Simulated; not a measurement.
**AsBGeH4O: atomisation energy in Python**

The task is an atomisation energy, for AsBGeH4O.

Computed with an electronic-structure code, driven from Python. Level of theory: r2SCAN0/def2-SVP.

## Step 1: Starting point

Bond lengths: Ge1–As2 2.367 Å, As2–B3 2.131 Å, As2–O4 1.782 Å, B3–O4 1.573 Å, Ge1–H5 1.524 Å, Ge1–H6 1.594 Å, Ge1–H7 1.572 Å, B3–H8 1.117 Å. Angles: Ge1–As2–B3 91.4°, Ge1–As2–O4 91.3°, B3–As2–O4 46.3°, As2–Ge1–H5 113.0°, As2–Ge1–H6 110.1°, As2–Ge1–H7 109.4°, H5–Ge1–H6 110.3°, H5–Ge1–H7 108.5°, H6–Ge1–H7 105.3°, As2–B3–O4 55.1°, As2–B3–H8 136.1°, O4–B3–H8 146.3°, As2–O4–B3 78.6°.

No structure file is read: the coordinates are typed or built in the script.

## Step 2: The script

Contents of asbgeh4o.py:

```python
# -*- coding: utf-8 -*-
from collections import Counter

import dft

BASIS_SET = "def2-SVP"
FUNCTIONAL = "R2SCAN0"


def single_point(molecule, charge=0, unpaired=0):
    calc = (
        molecule.calculation()
        .basis(gaussian=BASIS_SET)
        .functional(FUNCTIONAL)
    )
    if charge:
        calc = calc.charge(charge)
    if unpaired:
        calc = calc.spin("collinear", total=unpaired)
    return calc.run().report["free_energy_ev"]

asbgeh4o = (
    dft.Crystal.molecule()
    .atom("Ge", (0.4152, 1.0683, -0.6572))
    .atom("As", (0.459, -0.0066, 1.4507))
    .atom("B", (-0.8308, -1.5499, 0.747))
    .atom("O", (0.74, -1.5906, 0.6842))
    .atom("H", (1.3273, 0.4042, -1.6822))
    .atom("H", (0.7952, 2.6082, -0.4941))
    .atom("H", (-1.0543, 1.0602, -1.2161))
    .atom("H", (-1.7596, -2.0508, 1.1119))
)

unpaired = {"Ge": 2, "As": 3, "B": 1, "O": 2, "H": 1}
counts = Counter(site.symbol for site in asbgeh4o.cartesian_sites)
atom_energy = {s: single_point(dft.Crystal.molecule().atom(s, (0, 0, 0)), 0, unpaired[s]) for s in counts}
whole = single_point(asbgeh4o, 0, 0)
for s, e in atom_energy.items():
    print(f"{s:2s} x{counts[s]}  {e:14.5f} eV")
print(f"AsBGeH4O: {whole:.5f} eV")
split = sum(counts[s] * e for s, e in atom_energy.items()) - whole
print(f"atomisation energy (no zero-point term): {23.060548 * split:.1f} kcal/mol, {split / sum(counts.values()):.3f} eV an atom")
```

## Step 3: The run

Run with:

```
$ python asbgeh4o.py
```

The log of the run:

```text
Ge x1    -56508.00678 eV
As x1    -60831.61447 eV
B  x1      -669.63914 eV
O  x1     -2039.81524 eV
H  x4       -13.58464 eV
AsBGeH4O: -120126.35488 eV
atomisation energy (no zero-point term): 529.0 kcal/mol, 2.868 eV an atom
```

Run time: 14 s. Hardware: 1 thread of Arm Neoverse V1, shared host; peak memory 0.34 GiB.

## Step 4: The runs side by side

From the records of these 6 runs:

```csv
run,system,unpaired or total moment,energy (eV),<S²>,SCF cycles,CPU time (s)
1,Ge,2,-56508.0068,2.01,12,1.1
2,As,3,-60831.6145,3.75,11,0.94
3,B,1,-669.6391,0.75,22,0.61
4,O,2,-2039.8152,2.00,11,0.43
5,H,1,-13.5846,0.75,6,0.29
6,AsBGeH4O,not set,-120126.3549,0.00,20,10
```

Totals carry meaning only in balanced differences at one level of theory.

## Step 5: What came out

| quantity | value |
| --- | --- |
| atomisation energy, no zero point | 529.0 kcal/mol |
| runs compared | 6 |

**Reading.** Zero-point motion and spin-orbit terms of the atoms are left out, and both would lower it. 529.0 kcal/mol from the electronic energies, without the zero-point term. The geometry is a force-field or estimated start, not a minimum of this method, and the basis set is short of its limit. All parts are taken at fixed geometry, without zero-point energy.
